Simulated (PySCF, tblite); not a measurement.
# C6H11BN2O: geometry, infrared bands and NMR shifts

What infrared bands and NMR shifts should C6H11BN2O (`C=C(C)B1NCCN1C=O`) show?

Computed with tblite 0.8.0 and PySCF 2.14.0, with density-fitted response routines of our own, on a single molecule in the gas phase. Atoms count from 0, in the outputs and in this text.

## Step 1: The starting structure

21 atoms, charge 0, multiplicity 1; geometry from: force field or distance geometry start.

Bonds of the start (Å): C0–C1 1.34, C1–C2 1.49, C1–B3 1.59, B3–N4 1.52, N4–C5 1.47, C5–C6 1.55, C6–N7 1.45, N7–C8 1.42, C8–O9 1.25, N7–B3 1.50, C0–H10 1.08, C0–H11 1.10, C2–H12 1.12, C2–H13 1.11, C2–H14 1.12, N4–H15 1.05, C5–H16 1.11, C5–H17 1.12, C6–H18 1.12, C6–H19 1.10, C8–H20 1.09.

## Step 2: Geometry optimisation with GFN2-xTB

What the job is given:

```
{"job": {"kind": "relax", "xc": "GFN2-xTB", "basis": "xTB"}, "charge": 0, "multiplicity": 1}
C     -2.108800    -1.690500     0.505000
C     -1.553500    -0.563300     0.025400
C     -2.406200     0.501100    -0.564700
B      0.023000    -0.380600     0.130700
N      0.960400    -1.573700     0.234600
C      2.244800    -0.998400    -0.194700
C      2.178500     0.548600    -0.148300
N      0.778700     0.903000    -0.074500
C      0.296200     2.222900     0.155500
O      1.045000     3.215300    -0.015500
H     -1.528800    -2.481700     0.954300
H     -3.196800    -1.832200     0.456800
H     -2.788400     1.182700     0.241200
H     -1.846400     1.089500    -1.326100
H     -3.294600     0.066700    -1.083900
H      1.026600    -1.814200     1.254600
H      2.461400    -1.320300    -1.230900
H      3.075800    -1.374800     0.453500
H      2.697300     0.921400     0.771300
H      2.650300     0.994200    -1.042300
H     -0.723500     2.401500     0.497700
```

Command:

```bash
OMP_NUM_THREADS=1 python probes_run.py task.json out
```

One launch serves the whole session: the jobs run in the order shown.

Standard output:

```text
step      E/eV     max force
  0    -805.14370    3.805
  1    -805.46718    3.687
  2    -805.64442    1.377
  3    -805.75502    0.978
  4    -805.84178    0.636
  5    -805.87635    0.640
  6    -805.93885    0.822
  7    -805.98617    0.809
  8    -806.02496    0.520
  9    -806.05505    0.566
 10    -806.09049    0.662
 11    -806.13064    0.776
 12    -806.15959    0.829
 13    -806.19163    0.472
 14    -806.21146    0.510
 15    -806.25311    0.629
 16    -806.26734    0.345
 17    -806.27928    0.502
 18    -806.28521    0.308
 19    -806.29218    0.215
 20    -806.30669    0.222
 21    -806.31274    0.190
 22    -806.32959    0.230
 23    -806.33984    0.247
 24    -806.35031    0.253
 25    -806.35945    0.280
 26    -806.36860    0.199
 27    -806.37576    0.227
 28    -806.38058    0.212
 29    -806.38491    0.172
 30    -806.39071    0.163
 31    -806.39442    0.135
 32    -806.39857    0.148
 33    -806.40307    0.156
 34    -806.40839    0.188
 35    -806.41358    0.280
 36    -806.41772    0.254
 37    -806.42059    0.187
 38    -806.42245    0.144
 39    -806.42428    0.107
 40    -806.42660    0.100
 41    -806.42967    0.096
 42    -806.43158    0.089
 43    -806.43348    0.075
 44    -806.43478    0.088
 45    -806.43579    0.086
 46    -806.43659    0.075
 47    -806.43738    0.066
 48    -806.43822    0.071
 49    -806.43909    0.059
 50    -806.43983    0.047
 51    -806.44037    0.056
 52    -806.44084    0.046
 53    -806.44135    0.045
 54    -806.44189    0.048
 55    -806.44242    0.053
 56    -806.44295    0.056
 57    -806.44351    0.059
 58    -806.44402    0.056
 59    -806.44435    0.041
 60    -806.44454    0.029
 61    -806.44468    0.026
 62    -806.44487    0.031
 63    -806.44508    0.039
 64    -806.44524    0.034
 65    -806.44536    0.026
 66    -806.44548    0.024
 67    -806.44561    0.026
 68    -806.44573    0.023
 69    -806.44582    0.020
 70    -806.44589    0.019
 71    -806.44598    0.023
 72    -806.44606    0.022
 73    -806.44614    0.019
 74    -806.44621    0.019
 75    -806.44628    0.016
 76    -806.44635    0.015
 77    -806.44639    0.015
 78    -806.44642    0.016
 79    -806.44645    0.015
 80    -806.44648    0.013
 81    -806.44651    0.015
 82    -806.44655    0.019
 83    -806.44659    0.021
 84    -806.44665    0.021
 85    -806.44675    0.024
 86    -806.44689    0.027
 87    -806.44703    0.024
 88    -806.44712    0.022
 89    -806.44718    0.016
 90    -806.44722    0.014
 91    -806.44726    0.014
 92    -806.44729    0.018
 93    -806.44733    0.017
 94    -806.44738    0.018
 95    -806.44743    0.018
 96    -806.44748    0.017
 97    -806.44752    0.018
 98    -806.44756    0.014
 99    -806.44760    0.013
100    -806.44764    0.015
101    -806.44767    0.015
102    -806.44769    0.015
103    -806.44772    0.013
104    -806.44776    0.011
105    -806.44779    0.013
106    -806.44782    0.014
107    -806.44787    0.016
108    -806.44794    0.021
109    -806.44804    0.020
110    -806.44812    0.019
111    -806.44818    0.026
112    -806.44823    0.014
113    -806.44827    0.017
114    -806.44830    0.013
115    -806.44833    0.013
116    -806.44837    0.016
117    -806.44841    0.019
118    -806.44847    0.022
119    -806.44854    0.020
120    -806.44860    0.016
121    -806.44866    0.017
122    -806.44871    0.017
123    -806.44876    0.020
124    -806.44881    0.022
125    -806.44887    0.016
126    -806.44894    0.020
127    -806.44899    0.016
128    -806.44906    0.020
129    -806.44914    0.017
130    -806.44919    0.042
131    -806.44930    0.025
132    -806.44938    0.027
133    -806.44945    0.090
134    -806.44969    0.043
135    -806.44984    0.026
136    -806.44998    0.114
137    -806.45043    0.048
138    -806.45069    0.043
139    -806.44742    0.325
140    -806.45129    0.026
141    -806.45168    0.024
142    -806.44925    0.310
143    -806.45236    0.021
144    -806.45283    0.019
145    -806.44830    0.331
146    -806.45331    0.023
147    -806.45361    0.025
148    -806.45249    0.201
149    -806.45403    0.027
150    -806.45420    0.033
151    -806.45435    0.070
152    -806.45449    0.045
153    -806.45462    0.028
154    -806.45495    0.026
155    -806.45519    0.034
156    -806.45535    0.037
157    -806.45563    0.032
158    -806.45588    0.035
159    -806.45600    0.057
160    -806.45625    0.065
161    -806.45641    0.048
162    -806.45659    0.034
163    -806.45668    0.031
164    -806.45679    0.036
165    -806.45691    0.032
166    -806.45698    0.030
167    -806.45704    0.031
168    -806.45714    0.021
169    -806.45721    0.028
170    -806.45731    0.026
171    -806.45753    0.037
172    -806.45777    0.047
173    -806.45814    0.047
174    -806.45844    0.052
175    -806.45743    0.163
176    -806.45880    0.044
177    -806.45896    0.033
178    -806.45932    0.032
179    -806.45944    0.032
180    -806.45964    0.026
181    -806.45981    0.032
182    -806.45996    0.028
183    -806.46006    0.031
184    -806.46017    0.029
185    -806.46027    0.021
186    -806.46036    0.020
187    -806.46043    0.019
188    -806.46050    0.018
189    -806.46057    0.016
190    -806.46063    0.017
191    -806.46069    0.013
192    -806.46072    0.010
```

Relaxation path: (not every step is listed)

```
step  energy from step 0 (eV)  largest force (eV/Å)
   0                   0.0000                3.8049
   1                  -0.3235                3.6868
   2                  -0.5007                1.3775
   3                  -0.6113                0.9783
   4                  -0.6981                0.6359
   5                  -0.7327                0.6400
   6                  -0.7952                0.8221
   7                  -0.8425                0.8094
   8                  -0.8813                0.5197
  25                  -1.2158                0.2805
  42                  -1.2879                0.0885
  59                  -1.3007                0.0411
  76                  -1.3027                0.0149
  93                  -1.3036                0.0171
 110                  -1.3044                0.0190
 127                  -1.3053                0.0159
 144                  -1.3091                0.0191
 161                  -1.3127                0.0476
 178                  -1.3156                0.0320
 187                  -1.3167                0.0192
 188                  -1.3168                0.0178
 189                  -1.3169                0.0158
 190                  -1.3169                0.0171
 191                  -1.3170                0.0127
 192                  -1.3170                0.0098
```

Distances of close pairs at the start and the end, largest changes first:

```
  bond  before (Å)  after (Å)  change (Å)
 B3–N4       1.521      1.388      -0.133
 N7–C8       1.424      1.347      -0.077
 B3–N7       1.504      1.445      -0.058
 C8–O9       1.255      1.209      -0.046
N4–H15       1.050      1.005      -0.045
C2–H12       1.123      1.089      -0.034
C2–H14       1.117      1.088      -0.029
C6–H18       1.120      1.093      -0.027
```

The next job starts from the end point, and lists it.

## Step 3: Infrared spectrum with GFN2-xTB

What the job is given:

```
{"job": {"kind": "ir", "xc": "GFN2-xTB", "basis": "xTB"}, "charge": 0, "multiplicity": 1}
C     -2.148849    -1.196809     1.074171
C     -1.554915    -0.511578     0.105393
C     -2.369387     0.152402    -0.972693
B      0.005034    -0.358583     0.013101
N      0.931200    -1.341992    -0.305045
C      2.302325    -0.867207    -0.314917
C      2.180989     0.631871     0.000067
N      0.756269     0.857704     0.226797
C      0.350389     2.076410     0.631023
O      1.072788     3.030501     0.803052
H     -1.586067    -1.681903     1.854195
H     -3.222289    -1.290571     1.137504
H     -2.143243     1.216178    -1.020271
H     -2.119863    -0.277047    -1.942517
H     -3.435399     0.024781    -0.796938
H      0.779966    -2.314925    -0.506774
H      2.767932    -1.037087    -1.292327
H      2.898867    -1.391240     0.441321
H      2.743910     0.921090     0.891146
H      2.522067     1.259376    -0.828173
H     -0.740643     2.115573     0.801416
```

Standard output:

```text
mode    cm-1     km/mol
  1      24.9      1.17
  2      71.1      0.22
  3      92.7      1.26
  4     105.4      1.48
  5     129.9      1.40
  6     136.3      1.71
  7     217.1      5.66
  8     249.2      0.72
  9     320.3      1.63
 10     368.5     15.97
 11     429.5      0.66
 12     522.5      1.44
 13     564.6      5.67
 14     566.5     22.07
 15     576.2     98.98
 16     677.6     13.79
 17     701.7      2.72
 18     791.5     15.60
 19     850.3      1.23
 20     908.4     17.81
 21     932.5     10.41
 22     946.4      2.32
 23     992.6      7.27
 24    1003.6      7.65
 25    1015.9     13.94
 26    1039.8      1.61
 27    1082.2      0.33
 28    1095.0     21.18
 29    1169.3      4.04
 30    1181.9     13.46
 31    1192.8      5.34
 32    1208.3     92.61
 33    1255.2     71.31
 34    1297.3     37.07
 35    1305.4     25.93
 36    1340.0     94.03
 37    1392.4     79.50
 38    1402.5    161.30
 39    1420.8     20.78
 40    1455.8    138.59
 41    1477.3      1.01
 42    1477.8     23.13
 43    1489.3      5.44
 44    1498.5      8.45
 45    1694.3      7.33
 46    1743.4    741.71
 47    2791.1    126.53
 48    2892.6     34.93
 49    2928.1     61.64
 50    2942.5     32.45
 51    2969.9     27.55
 52    3003.0     28.95
 53    3022.1     24.53
 54    3028.8     35.32
 55    3077.6     47.97
 56    3111.1     47.84
 57    3506.4      3.15
```

The strongest bands and the atoms that carry them (share of the mass-weighted mode):

```
cm⁻¹  km/mol                                  atoms
 576    99.0             B3 55 %, H15 15 %, N4 10 %
1208    92.6            H15 36 %, B3 14 %, H19 10 %
1340    94.0                      H20 46 %, N7 35 %
1392    79.5  H12 20 %, H13 20 %, H14 17 %, C2 13 %
1402   161.3                      H20 30 %, N7 19 %
1456   138.6                       B3 33 %, N4 28 %
1743   741.7                       C8 63 %, O9 34 %
2791   126.5                               H20 94 %
```

## Step 4: Shielding tensors: PBE0/pcSseg-1

Settings changed since step 3:

```diff
@@ -1,2 +1,2 @@
-{"job": {"kind": "ir", "xc": "GFN2-xTB", "basis": "xTB"}, "charge": 0, "multiplicity": 1}
+{"job": {"kind": "nmr", "xc": "PBE0", "basis": "pcSseg-1"}, "charge": 0, "multiplicity": 1}
 C     -2.148849    -1.196809     1.074171
```

Method: GIAO PBE0/pcSseg-1 NMR shielding, non-relativistic, gas phase.

Standard output:

```text
coarse grid: 17632 points
cycle   1  E = -444.1203965456  dE =  1.626e+00  |g| = 8.594e-01  |ddm| = 4.085e+00
cycle   2  E = -443.7178397776  dE =  4.026e-01  |g| = 1.675e+00  |ddm| = 2.052e+00
cycle   3  E = -444.2621567378  dE = -5.443e-01  |g| = 2.366e-01  |ddm| = 1.544e+00
cycle   4  E = -444.2737746673  dE = -1.162e-02  |g| = 8.182e-02  |ddm| = 2.569e-01
cycle   5  E = -444.2750351738  dE = -1.261e-03  |g| = 2.830e-02  |ddm| = 7.000e-02
cycle   6  E = -444.2752088532  dE = -1.737e-04  |g| = 6.632e-03  |ddm| = 2.312e-02
cycle   7  E = -444.2752182506  dE = -9.397e-06  |g| = 2.593e-03  |ddm| = 6.515e-03
final grid: 170744 points
cycle   8  E = -444.3396705494  dE = -3.454e-05  |g| = 1.496e-02  |ddm| = 3.520e-02
cycle   9  E = -444.3395690080  dE =  1.015e-04  |g| = 2.738e-02  |ddm| = 2.896e-02
cycle  10  E = -444.3397150199  dE = -1.460e-04  |g| = 3.356e-03  |ddm| = 2.015e-02
cycle  11  E = -444.3397173578  dE = -2.338e-06  |g| = 4.485e-04  |ddm| = 2.473e-03
cycle  12  E = -444.3397173912  dE = -3.339e-08  |g| = 2.521e-04  |ddm| = 5.306e-04
cycle  13  E = -444.3397174064  dE = -1.528e-08  |g| = 4.509e-05  |ddm| = 2.246e-04
cycle  14  E = -444.3397174068  dE = -3.869e-10  |g| = 2.005e-05  |ddm| = 4.719e-05
converged SCF energy = -444.3397174068

GIAO shielding tensors (ppm)
atom      isotropic    diamagn.    paramagn.     s11        s22        s33       span
  0 C       57.176     254.019    -196.843    -55.277     77.427    149.378    204.655
  1 C       36.979     261.907    -224.928    -81.035     19.475    172.496    253.531
  2 C      158.778     247.523     -88.745    143.921    146.977    185.436     41.515
  3 B       71.307     196.777    -125.470     35.105     75.018    103.797     68.692
  4 N      165.820     325.192    -159.371    101.498    174.364    221.599    120.101
  5 C      139.910     245.761    -105.851    117.692    133.876    168.163     50.470
  6 C      140.729     243.750    -103.021    118.909    138.225    165.054     46.144
  7 N       96.163     332.291    -236.128      4.398    140.278    143.814    139.416
  8 C       20.692     247.965    -227.273    -74.387     42.607     93.857    168.244
  9 O     -130.754     397.867    -528.621   -491.820   -239.888    339.446    831.267
 10 H       26.375      33.157      -6.782     22.945     24.996     31.186      8.240
 11 H       25.907      30.965      -5.059     22.721     25.455     29.544      6.823
 12 H       29.615      31.015      -1.400     25.181     29.589     34.075      8.895
 13 H       29.709      29.965      -0.256     25.818     28.503     34.807      8.990
 14 H       29.787      29.806      -0.019     26.466     28.092     34.803      8.338
 15 H       28.643      34.208      -5.565     21.875     27.855     36.200     14.325
 16 H       28.006      28.344      -0.338     23.505     26.283     34.230     10.725
 17 H       27.983      28.367      -0.384     23.162     26.373     34.414     11.253
 18 H       27.710      29.187      -1.478     23.210     26.760     33.159      9.949
 19 H       27.864      29.304      -1.440     23.274     26.575     33.744     10.470
 20 H       23.126      30.876      -7.750     18.490     25.079     25.808      7.318
```

Run time: 77 s. Hardware: 1 thread of Intel Xeon Platinum 8259CL at 2.50GHz, shared host; peak memory 1 GiB.

The references, computed at this level on geometries of the same kind, shield at (ppm): 1H TMS 31.72, 13C TMS 186.9, 15N NH3 267.7, 17O H2O 336.1, 11B BF3·OEt2 100.1. Their shielding less the atom's gives the shift. The references are single molecules in the gas phase, so shifts against H2O, NH3, PH3, H3PO4 or CFCl3 are not on the usual liquid scales and can be off by tens of ppm. Atoms listed in one row are averaged.

```
        atoms                                                  environment  σ (ppm)  δ (ppm)  δ scaled to CDCl3
           C8                                        amide carbonyl carbon     20.7    166.2              160.3
           C1                              fully substituted alkene carbon     37.0    149.9              144.4
           C0                                         terminal =CH2 carbon     57.2    129.7              124.7
           C5                                          sp3 CH2 bonded to N    139.9     47.0               44.0
           C6                                          sp3 CH2 bonded to N    140.7     46.2               43.2
           C2                                        allylic methyl carbon    158.8     28.1               25.6
          H20                         hydrogen on an amide carbonyl carbon    23.13     8.59               8.21
          H11                           hydrogen on a terminal =CH2 carbon    25.91     5.81               5.58
          H10                           hydrogen on a terminal =CH2 carbon    26.38     5.34               5.14
     H18, H19                           hydrogen on an sp3 CH2 bonded to N    27.79     3.93               3.81
     H16, H17                           hydrogen on an sp3 CH2 bonded to N    27.99     3.72               3.61
          H15  hydrogen on a nitrogen bonded to C, B, in a 5-membered ring    28.64     3.07                  –
H12, H13, H14                         hydrogen on an allylic methyl carbon    29.70     2.01               2.00
           B3                 boron bonded to C, 2 N, in a 5-membered ring     71.3     28.8                  –
           N7                                          amide-type nitrogen     96.2    171.6                  –
           N4             nitrogen bonded to C, B, H, in a 5-membered ring    165.8    101.9                  –
           O9                                   amide-type carbonyl oxygen   -130.8    466.8                  –
```

The scaled column applies a straight-line fit of computed shieldings to shifts measured in CDCl3 (root-mean-square error 0.16 ppm for H, 1.9 ppm for C).

The run also stored atomic charges by several schemes (e):

```
atoms  Mulliken    IAO  Hirshfeld  ESP fit
   C0     -0.12  -0.31      -0.11    -0.61
   C1     -0.54  -0.10      -0.06     0.25
   C2     -0.19  -0.41      -0.12    -0.46
   B3      0.73   0.27       0.18    -0.10
   N4     -0.52  -0.40      -0.18    -0.32
   C5     -0.02  -0.15      -0.01    -0.03
   C6     -0.02  -0.16      -0.02    -0.03
   N7     -0.65  -0.25      -0.10     0.13
   C8      0.41   0.31       0.13     0.27
   O9     -0.43  -0.48      -0.28    -0.50
```

Mayer bond orders: C0–C1 2.01, C1–C2 1.06, C1–B3 0.86, B3–N4 1.26, N4–C5 0.95, C5–C6 1.05, C6–N7 0.91, N7–C8 1.15, C8–O9 1.92, N7–B3 0.96.

Ring of atoms B3, N4, C5, C6, N7: NICS(0) -4.9, NICS(1) -1.8, NICS(1)zz -1.7 ppm (means of both faces).

The fields below are evaluated on a grid from the run's orbitals.

Frontier orbitals at PBE0/pcSseg-1, with the share of their density that lies nearest to each atom:

```
orbital  energy (eV)                                  lies on
   HOMO        -6.93          N4, N7 about 28 % each; O9 15 %
   LUMO        -0.02  C0, C1 about 20 % each; B3 16 %; C8 8 %
```

ELF in a plane through or near 6 of the atoms.

Ten even steps from ' ' (0.00) to '@' (0.95):
```
                                                        
                                                        
                  ..::::..                              
                ::++****==..                            
              ::**%%%%##++....----                      
              ..**%%######++%%@@%%                      
                  ..::==--++%%@@==                      
              ::::..::##@@++....    ....    ..          
            ::**==++%%::::##::  ..::::::::++**::        
            --++==..%%**%%@@==**##++##++::====..        
              **@@@@::..--==##@@%%##::==                
            ..++====++++%%##::##%%++%%**..              
          ..**@@**==%%++==##--..--**%%##--..            
          ::**@@%%==--##@@%%--    ==##**--              
            ::++::    ##@@@@**    ..--::..              
                      ==%%%%==                          
                                                        
                                                        
                                                        
                                                        
```
The map spans 12.0 Å across and 11.1 Å up, centred on the molecule. Atoms in the plane (x, y in Å): C1 (1.6, -0.3), B3 (0.0, -0.4), N4 (-0.8, -1.5), C5 (-2.2, -1.1), C6 (-2.2, 0.4), N7 (-0.9, 0.8).

On the surface of density 0.002 e/bohr³ the electrostatic potential runs from -2.04 V near O9 to 1.76 V near H15.

## Step 5: Summary of results

| quantity | value |
| --- | --- |
| strongest single infrared mode (GFN2-xTB) | 1743 cm⁻¹, 742 km/mol |
| zero-point energy (GFN2-xTB) | 106.8 kcal/mol |
| 13C shifts against TMS (PBE0/pcSseg-1) | 166.2, 149.9, 129.7, 47.0, 46.2, 28.1 ppm |
| 1H shifts against TMS (PBE0/pcSseg-1, means over atoms taken as alike) | 8.59, 5.81, 5.34, 3.93, 3.72, 3.07, 2.01 ppm |
| 11B shifts against BF3·OEt2 (PBE0/pcSseg-1) | 28.8 ppm |
| 15N shifts against NH3 (PBE0/pcSseg-1) | 171.6, 101.9 ppm |
| 17O shifts against H2O (PBE0/pcSseg-1) | 466.8 ppm |
| surface potential, least and greatest | -2.04 V and 1.76 V |

**Reading.** Over 192 steps the energy fell by 1.317 eV; of the close pairs, B3–N4 changed most, 1.521 to 1.388 Å. All 57 modes are real, so the xTB geometry is a minimum. The strongest single mode, at 1743 cm⁻¹, moves mainly C8 and O9. Unscaled tight-binding wavenumbers are off by several per cent, some by more. Its intensities can rank the bands wrongly. The most deshielded carbon is C8 (amide carbonyl carbon), at 166.2 ppm: it is a carbonyl in resonance with an O or N lone pair, the region of acids, esters and amides. At PBE0/pcSseg-1: The largest span, 831 ppm, is at O9, where the paramagnetic term is -529 ppm.
